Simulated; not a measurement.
# TiSi2Ni: properties of a relaxed candidate, part 2 of 2

This session takes a relaxed cell of TiSi2Ni and sets out to get its elastic tensor and repeat the electronic structure at other levels of theory.

DFT PBE, scalar-relativistic, plane waves, PAW. Earlier steps stand in the parts before.

**3. Level of theory: r2SCAN**

Contents of input.yaml:

```yaml
crystal:
  lattice:
    - [3.8084829599, 0.0, 0.0]
    - [0.0, 5.522184529, 0.0]
    - [0.0, 0.0, 4.9870360177]
  atoms:
    - { symbol: Ti, position: [0.5, 0.0896288043, 0.3859436909] }
    - { symbol: Ti, position: [0.0, 0.9103711957, 0.8859436909] }
    - { symbol: Si, position: [0.0, 0.7708826054, 0.3948204825] }
    - { symbol: Si, position: [0.0, 0.3477879664, 0.6032438341] }
    - { symbol: Si, position: [0.5, 0.6522120336, 0.1032438341] }
    - { symbol: Si, position: [0.5, 0.2291173946, 0.8948204825] }
    - { symbol: Ni, position: [0.5, 0.602132334, 0.6159915491] }
    - { symbol: Ni, position: [0.0, 0.397867666, 0.1159915491] }
basis:
  ecutwfc: 500
kpoints:
  mp_grid: { grid: [10, 8, 8] }
  band_path:
    path:
      - [[0.0, 0.0, 0.0], [0.5, 0.0, 0.0], [0.5, 0.5, 0.0], [0.0, 0.5, 0.0], [0.0, 0.0, 0.0], [0.0, 0.0, 0.5], [0.5, 0.0, 0.5], [0.5, 0.5, 0.5], [0.0, 0.5, 0.5], [0.0, 0.0, 0.5]]
      - [[0.5, 0.0, 0.0], [0.5, 0.0, 0.5]]
      - [[0.0, 0.5, 0.0], [0.0, 0.5, 0.5]]
      - [[0.5, 0.5, 0.0], [0.5, 0.5, 0.5]]
    npoints: 14
hamiltonian:
  xc: r2scan
scf:
  occupations: { method: gaussian, width: 0.1 }
  n_extra_bands: 20
output:
  forces: true
  stress: true
  eigenvalues: true
  populations: true
  dos: { projected: true, de: 0.02, nscf_kmesh: { grid: [12, 10, 10] } }
  bader: true
  write_density: true
  write_potential: true
  elf: true
  volumetric_format: npy
```

Launch:

```console
> dft run input.yaml --threads 4 --pin off --max-ram 8192MiB --backend cpu --events-out ev --progress --plain --runs-dir out
```

Output:

```text
Warning: RAYON_NUM_THREADS=4 ignored (pool sized by the plan → 4); use --threads N
scf.n_extra_bands = 20 over 38 filled bands (N_el = 76.0): the run solves 58 bands
Engine: dft, aarch64-unknown-linux-gnu
Pseudopotentials: kind: paw
Pseudopotential: Ti, paw, valence charge 12, recommended cutoff 500 eV (meta_gga), Ti.paw
Pseudopotential: Si, paw, valence charge 4, recommended cutoff 500 eV (meta_gga), Si.paw
Pseudopotential: Ni, paw, valence charge 18, recommended cutoff 500 eV (meta_gga), Ni.paw
Functional definition: r2SCAN
  parameter k0 = 0.174
  parameter k1 = 0.065
  parameter a1 = 4.9479
  exchange = r2scan_x(k0 = k0, k1 = k1, a1 = a1)
  correlation = r2scan_c
Crystal: 8 atoms, lattice volume = 104.883 Å³
Basis set: ecut = 500 eV, 2635 PW (Γ), exchange–correlation on 120×180×160 points (64 copies of the dense FFT grid, shifted against one another)
Bands: 58, of which v1, the nominal top of the filled ones, is band 38 counted from 1 (37 counted from 0)
Symmetry: 4 space group operations
Space group: Pmn21 (ITA 31), of the structure as read, at distance tolerance 4.7e-5 Å
k-points: 150 of 640 (time reversal used)
Non-local potential: Ti, projectors of the file, l = 0: 3, l = 1: 2, l = 2: 3, l = 3: 1
Non-local potential: Si, projectors of the file, l = 0: 2, l = 1: 2, l = 2: 2
Non-local potential: Ni, projectors of the file, l = 0: 3, l = 1: 2, l = 2: 3, l = 3: 1
PAW form: soft (Blöchl's): semilocal exchange-correlation on the pseudo side does not see the compensation charge
PAW frozen core: Ti, regenerated for the run's functional (the file was generated under x = pbe(κ = 0.804, μ = 0.2195149727645171), c = pbe(β = 0.06672455060314922))
PAW frozen core: Si, regenerated for the run's functional (the file was generated under x = pbe(κ = 0.804, μ = 0.2195149727645171), c = pbe(β = 0.06672455060314922))
PAW frozen core: Ni, regenerated for the run's functional (the file was generated under x = pbe(κ = 0.804, μ = 0.2195149727645171), c = pbe(β = 0.06672455060314922))
PAW one-centre angular grid: Ti, 590 points (default); XC on 160 Gauss nodes
PAW one-centre angular grid: Si, 302 points (default); XC on 160 Gauss nodes
PAW one-centre angular grid: Ni, 590 points (default); XC on 160 Gauss nodes
Initial density: superposition of atomic densities (neutral atoms: chi_scale 0, normalization atom), corrected by the library's trained network
Initial wavefunctions: pseudopotential atomic-orbital guess
Functional: x = r2scan, c = r2scan; τ floored in thin density (d = 2e-4 eV/Å³)
SCF iter   1: F=—  HF=-19259.780497 eV  |F-HF|=—  |Δ(HF+E_count)|=         —  Δρ=3.21e-2  dr2=1.08e0  dr2_τ=1.68e-1  ethr=1.77e-3  ⟨swp⟩=5.3  Hψ=34318  notcnv=0  defer=470
preconditioner: auto → Kerker (q_TF=auto, 2.586 Å⁻¹)  [metal: Δε(μ)=0.013 eV  Ē_g=8.818 eV  σ=0.100 eV  W_gap=0.07  n_scr=30 (ndim 8)  ℏωp=24.1 eV  f_vac=0.000  D(μ)=2.37/eV (n_scr^D=14)]
SCF iter   2: F=—  HF=-19260.114684 eV  |F-HF|=—  |Δ(HF+E_count)|=   3.34e-1  Δρ=5.21e-2  dr2=2.27e0  dr2_τ=2.62e-2  ethr=1.43e-3  ⟨swp⟩=2.3  Hψ=13723  notcnv=0  defer=1880  recentre
SCF iter   3: F=—  HF=-19259.933683 eV  |F-HF|=—  |Δ(HF+E_count)|=   1.81e-1  Δρ=1.14e-2  dr2=1.32e-1  dr2_τ=5.60e-4  ethr=1.43e-3  ⟨swp⟩=2.3  Hψ=10262  notcnv=0  defer=1880
SCF iter   4: F=—  HF=-19259.923387 eV  |F-HF|=—  |Δ(HF+E_count)|=   1.03e-2  Δρ=3.20e-3  dr2=1.04e-2  dr2_τ=2.20e-4  ethr=1.73e-4  ⟨swp⟩=2.0  Hψ=11087  notcnv=0  defer=1878
SCF iter   5: F=—  HF=-19259.923262 eV  |F-HF|=—  |Δ(HF+E_count)|=   1.26e-4  Δρ=2.35e-3  dr2=4.55e-3  dr2_τ=3.37e-5  ethr=1.37e-5  ⟨swp⟩=2.5  Hψ=10651  notcnv=0  defer=1878
SCF iter   6: F=—  HF=-19259.923105 eV  |F-HF|=—  |Δ(HF+E_count)|=   1.57e-4  Δρ=7.87e-4  dr2=7.29e-4  dr2_τ=1.42e-5  ethr=5.99e-6  ⟨swp⟩=1.1  Hψ=7131  notcnv=0  defer=1878
SCF iter   7: F=—  HF=-19259.923052 eV  |F-HF|=—  |Δ(HF+E_count)|=   5.29e-5  Δρ=2.22e-4  dr2=3.81e-5  dr2_τ=3.49e-7  ethr=9.59e-7  ⟨swp⟩=2.1  Hψ=8593  notcnv=0  defer=1878
SCF iter   8: F=—  HF=-19259.923054 eV  |F-HF|=—  |Δ(HF+E_count)|=   2.29e-6  Δρ=3.11e-5  dr2=1.02e-6  dr2_τ=2.20e-8  ethr=5.02e-8  ⟨swp⟩=2.0  Hψ=10774  notcnv=0  defer=1878
SCF iter   9: F=—  HF=-19259.923054 eV  |F-HF|=—  |Δ(HF+E_count)|=   3.31e-7  Δρ=2.93e-5  dr2=8.48e-7  dr2_τ=6.30e-9  ethr=1.35e-9  ⟨swp⟩=2.0  Hψ=10686  notcnv=0  defer=1878
SCF iter  10: F=-19259.923054 eV  HF=-19259.923054 eV  |F-HF|=9.42e-9  |Δ(HF+E_count)|=   6.83e-9  Δρ=4.29e-6  dr2=1.70e-8  dr2_τ=1.85e-10  ethr=1.32e-10  ⟨swp⟩=13.2  Hψ=64792  notcnv=0
SCF 1 converged in 10 iterations: F = -19259.923054 eV  dr2 = 1.70e-8
NSCF: frozen V_eff on 172 k-points
NSCF: frozen V_eff on 252 k-points
SCF converged after 10 iterations
Free energy (F): -19259.923054 eV
Harris-Foulkes:  -19259.923054 eV  (|F-HF|=9.42e-9)
Internal energy: -19259.911229 eV  (E = F + TS)
E sigma→0 (E₀):  -19259.917142 eV
Entropy (-TS):   -0.011825 eV (-1.478 meV/atom)
Fermi energy:    14.577683 eV
--- Per-component energies (eV) ---
  E_band       = -972.691932
  E_kinetic    = 1291.510649
  E_local      = -11090.149614  (includes V_loc(G=0)·N_el)
  E_nonlocal   = 1394.277557
  E_hartree    = 4799.922580
  E_xc         = -558.180232
  E_vxc        = -713.233783  (∫ρ·V_xc dr)
  E_paw        = -7484.206453  (= ΣΔE_a)
  E_vpaw       = -1499.905388  (= ΣTr[D̂ρ^β])
  E_aug_tail   = 0.000688  (compensation charges beyond the density's cutoff)
  E_vtau       = 44.977317  (kinetic-family band-sum trace: ∫τ·v_τ [+ j·A + Jᵃ·Aᵃ] dr)
  E_ewald      = -7611.673620
  E_core_change = -1.412783  (= ΣΔE_core)
  E_smearing   = -0.011825  (= −TS)
  E_closure    = 0.000000  (closes the sum)
  Σ components = -19259.923054   (vs F -19259.923054, Δ=0.00e0)
--- Forces (eV/Å), atoms counted from 1 ---
  atom   1  Ti     0.00000000    -0.01812908    -0.00143049
  atom   2  Ti     0.00000000     0.01812908    -0.00143049
  atom   3  Si     0.00000000    -0.23461751     0.00037588
  atom   4  Si     0.00000000     0.14685654     0.01983938
  atom   5  Si     0.00000000    -0.14685654     0.01983938
  atom   6  Si     0.00000000     0.23461751     0.00037588
  atom   7  Ni     0.00000000    -0.08330797    -0.01879123
  atom   8  Ni     0.00000000     0.08330797    -0.01879123
  max |Σ_I F_I| component: 1.29e-5 eV/Å
--- Stress (GPa, compression-positive) ---
       -4.508506       0.000000       0.000000
        0.000000      -3.336678       0.000000
        0.000000       0.000000      -3.827253
  P = ⅓ Tr σ = -3.8908 GPa (-38.908 kbar)
--- Band table (eV; the first three rows and the last of 150) ---
  k-point 0: bands = ["-92.9973", "-92.9970", "-52.0271", "-52.0249", "-51.9797", "-51.9777", "-51.7831", "-51.7812", "-44.8959", "-44.8756", "-20.1886", "-20.1718", "-20.1528", "-20.1521", "-20.0846", "-20.0278", "0.5756", "3.9037", "5.6509", "7.0980", "9.0360", "9.3576", "9.7632", "9.9294", "10.0504", "10.2105", "10.7067", "11.0110", "11.1968", "11.7803", "12.1258", "12.3615", "12.3760", "12.4608", "12.7752", "13.5007", "13.8008", "14.0795", "14.2700", "14.6688", "15.3693", "16.1192", "16.2905", "16.4220", "17.0951", "17.7684", "17.8160", "18.1057", "18.1937", "19.0427", "19.9579", "20.1754", "21.2045", "21.8534", "22.1119", "22.1509", "22.2759", "22.8774"]
  k-point 1: bands = ["-92.9973", "-92.9970", "-52.0270", "-52.0250", "-51.9796", "-51.9778", "-51.7830", "-51.7813", "-44.8951", "-44.8764", "-20.1910", "-20.1733", "-20.1495", "-20.1453", "-20.0871", "-20.0321", "0.6659", "3.7041", "5.7354", "7.1718", "8.9990", "9.0599", "9.7274", "9.8724", "9.9745", "10.4069", "10.8338", "11.0701", "11.2750", "11.7427", "12.1450", "12.3026", "12.3907", "12.5369", "12.7723", "13.5639", "13.9016", "14.1170", "14.1997", "14.6573", "15.3717", "16.1526", "16.2510", "16.3766", "17.0521", "17.2495", "17.7760", "18.2387", "18.6401", "19.2688", "19.8618", "20.1282", "21.4531", "21.5746", "21.6669", "22.0436", "22.3276", "23.2219"]
  k-point 2: bands = ["-92.9972", "-92.9971", "-52.0268", "-52.0252", "-51.9794", "-51.9780", "-51.7828", "-51.7815", "-44.8929", "-44.8785", "-20.1938", "-20.1774", "-20.1422", "-20.1279", "-20.0945", "-20.0440", "0.9318", "3.1983", "5.9738", "7.3397", "8.4391", "9.1415", "9.6537", "9.7536", "9.7635", "10.4965", "11.0600", "11.2099", "11.4268", "11.6685", "12.2218", "12.2576", "12.4473", "12.5822", "12.7620", "13.9423", "13.9600", "14.0717", "14.1922", "14.6918", "15.4194", "16.0441", "16.2922", "16.5123", "16.6719", "16.9748", "17.8128", "18.1281", "19.1461", "19.4604", "19.8307", "19.9561", "21.1374", "21.2833", "21.7739", "22.3661", "22.5892", "23.4552"]
  k-point 149: bands = ["-92.9972", "-92.9972", "-52.0267", "-52.0267", "-51.9787", "-51.9787", "-51.7821", "-51.7821", "-44.8842", "-44.8842", "-20.1953", "-20.1953", "-20.1675", "-20.1675", "-20.0523", "-20.0523", "3.9032", "3.9032", "5.1171", "5.1171", "7.9408", "7.9408", "8.3027", "8.3027", "10.7703", "10.7703", "11.1409", "11.1409", "11.6189", "11.6189", "11.7750", "11.7750", "12.0572", "12.0572", "13.2406", "13.2406", "14.0351", "14.0351", "14.9935", "14.9935", "15.6858", "15.6858", "16.2845", "16.2845", "18.1148", "18.1148", "19.0224", "19.0224", "19.5674", "19.5674", "20.0848", "20.0848", "20.4190", "20.4190", "21.3599", "21.3599", "23.0203", "23.0203"]
--- Löwdin populations: 8 sites ---
  site symbol       q [e]
     0     Ti     11.5634
     1     Ti     11.5634
     2     Si      4.2542
     3     Si      4.2397
     4     Si      4.2397
     5     Si      4.2542
     6     Ni     17.5009
     7     Ni     17.5009
  spilling = 0.011628 (of n_electrons = 76.000000)
--- Bader charges: 8 sites ---
  site symbol  charge [e]  shift [e]
     0     Ti      1.3001     0.0045
     1     Ti      1.3001     0.0045
     2     Si     -0.5500     0.0003
     3     Si     -0.2261     0.0028
     4     Si     -0.2261     0.0028
     5     Si     -0.5500     0.0003
     6     Ni     -0.5240     0.0070
     7     Ni     -0.5240     0.0070
  estimated error of the sums over rays = 9.0e-4 e
```

Wall time 3.5 min (4 threads of Arm Neoverse V1, shared host); peak memory 1.7 GiB.

Per atom:

| atom | Löwdin electrons | Bader charge (e) | Bader volume (Å³) |
| --- | --- | --- | --- |
| Ti1 | 11.56 | +1.30 | 10.2 |
| Ti2 | 11.56 | +1.30 | 10.2 |
| Si3 | 4.25 | -0.55 | 15.3 |
| Si4 | 4.24 | -0.23 | 14.2 |
| Si5 | 4.24 | -0.23 | 14.2 |
| Si6 | 4.25 | -0.55 | 15.3 |
| Ni7 | 17.50 | -0.52 | 12.7 |
| Ni8 | 17.50 | -0.52 | 12.7 |

The Löwdin counts miss 0.88 of the 76 electrons, which the atomic orbitals do not span, so they are no charges.

From bands.tsv, the levels nearest the Fermi level at the path's corners, in eV from the Fermi level:

```tsv
point	band 35	band 36	band 37	band 38	band 39	band 40	band 41	band 42
Γ	-1.80	-1.08	-0.78	-0.50	-0.31	0.09	0.79	1.54
X	-2.15	-2.15	-1.73	-1.73	1.29	1.29	1.47	1.47
S	-2.08	-2.08	-1.55	-1.55	0.91	0.91	1.53	1.53
Y	-0.87	-0.69	-0.64	-0.03	0.15	0.51	0.81	0.87
Γ	-1.80	-1.08	-0.78	-0.50	-0.31	0.09	0.79	1.54
Z	-1.38	-1.38	-0.48	-0.48	0.23	0.23	1.37	1.37
U	-2.19	-2.19	-1.41	-1.41	1.19	1.19	1.40	1.40
R	-1.34	-1.34	-0.54	-0.54	0.42	0.42	1.11	1.11
T	-1.51	-1.51	0.20	0.20	0.40	0.40	0.74	0.74
Z	-1.38	-1.38	-0.48	-0.48	0.23	0.23	1.37	1.37
X	-2.15	-2.15	-1.73	-1.73	1.29	1.29	1.47	1.47
U	-2.19	-2.19	-1.41	-1.41	1.19	1.19	1.40	1.40
Y	-0.87	-0.69	-0.64	-0.03	0.15	0.51	0.81	0.87
T	-1.51	-1.51	0.20	0.20	0.40	0.40	0.74	0.74
S	-2.08	-2.08	-1.55	-1.55	0.91	0.91	1.53	1.53
R	-1.34	-1.34	-0.54	-0.54	0.42	0.42	1.11	1.11
```

States per cell in windows of 1 eV, from dos.tsv and pdos.tsv (zero at the Fermi level):

```
from  to  total  Ti 3d  Si 3s  Si 3p  Ni 3d
  -8  -7   1.30   0.11   0.37   0.54   0.13
  -7  -6   2.34   0.17   0.24   1.33   0.25
  -6  -5   3.64   0.30   0.21   2.10   0.75
  -5  -4   4.45   0.46   0.14   1.98   1.65
  -4  -3   8.01   0.80   0.13   1.30   5.38
  -3  -2   9.39   1.28   0.14   1.01   6.58
  -2  -1   5.00   1.49   0.10   0.99   2.15
  -1   0   2.96   1.45   0.07   0.53   0.70
   0   1   4.27   2.55   0.19   0.64   0.54
   1   2   7.56   4.72   0.55   1.08   0.62
   2   3   4.55   2.13   0.56   0.88   0.26
   3   4   4.72   1.65   0.45   1.37   0.20
   4   5   3.69   0.90   0.30   1.32   0.11
   5   6   4.03   0.68   0.24   1.48   0.08
```

Below -8 eV lie 39 or so more states.

Density in a lattice plane of the grid's cell (edges 5.52 and 4.99 Å, at 0.000 of the third edge), which holds Ti and Si and Ni.

Ten even steps from ' ' (0.05 e/Å³) to '@' (48.14 e/Å³):
```
                                        ........
..                                      ....::..
                                        ........
                                                
                                                
                                                
                                                
                                                
                                                
                                                
                                                
                                                
                                                
                  ....                          
                ::++**::                        
              ..==@@@@==..                      
                ::====::                        
                                                
```
Columns run along the first of these edges and rows up along the second, over one cell in 24 and 18 even steps from the bottom left corner. Atoms in the plane (fractional): Ti at (0.91, 0.89), Si at (0.77, 0.39), Si at (0.35, 0.60), Ni at (0.40, 0.12).

ELF in the same plane.

Ten even steps from '0' (0.02) to '9' (0.78):
```
741133222222222210167536
751124443333222100276102
751135666665432100167425
521256777666542210036777
101467643346654321112443
124687422224765555432211
346797435424777677777654
656898633325787788789987
655789865456777765446898
754579999877667642334699
753467888765566521553589
753345554333356642234799
753333222222236765347999
643332223443224677778998
333332235665322466666654
112332236886322355432221
101232234665322342112343
520233122333222321026888
```
Columns run along the first of these edges and rows up along the second, over one cell in 24 and 18 even steps from the bottom left corner. Atoms in the plane (fractional): Ti at (0.91, 0.89), Si at (0.77, 0.39), Si at (0.35, 0.60), Ni at (0.40, 0.12).

Both are smooth fields of the valence electrons: close to the nuclei they are not physical.

Maxima of ELF outside the ion cores: 0.78 beside Si, off the lines to its neighbours, 1.0 Å from Si; 0.70 on the Si–Ni line, 0.9 Å from Si.

**4. Comparison of the levels of theory**

| level | gap (eV) | pressure (GPa) | CPU time | against the first |
| --- | --- | --- | --- | --- |
| PBE | 0.00 | 0.0 | 7.2 min | × 1 |
| r2SCAN | 0.00 | -3.9 | 14 min | × 2 |

All at the geometry relaxed with the first.

**5. Results**

What follows sums up all 2 parts.

```
                          quantity                                    value
       C11, C12, C44 (relaxed-ion)                         279, 129, 61 GPa
       C33, C13, C66 (relaxed-ion)                         277, 111, 94 GPa
      B, G, E (Hill) (relaxed-ion)                         153, 67, 176 GPa
       Poisson ratio (relaxed-ion)                                     0.31
                 Debye temperature                                    511 K
                      gap (r2SCAN)                             none (metal)
states at the Fermi level (r2SCAN)                     1.99 per eV per cell
            Bader charges (r2SCAN)  Ti +1.30, Si -0.55 to -0.23, Ni -0.52 e
```

In words: The tensor is positive definite (least eigenvalue 53 GPa), so the crystal resists every homogeneous strain. By Pugh's rule of thumb B/G = 2.28 (over 1.75) points to a ductile solid; Young's modulus ranges from about 129 to 233 GPa with direction. All levels find a metal. At this fixed cell r2SCAN gives -3.9 GPa, so it would relax to a smaller volume. The final runs have no spin polarisation, so a magnetic state may lie lower.
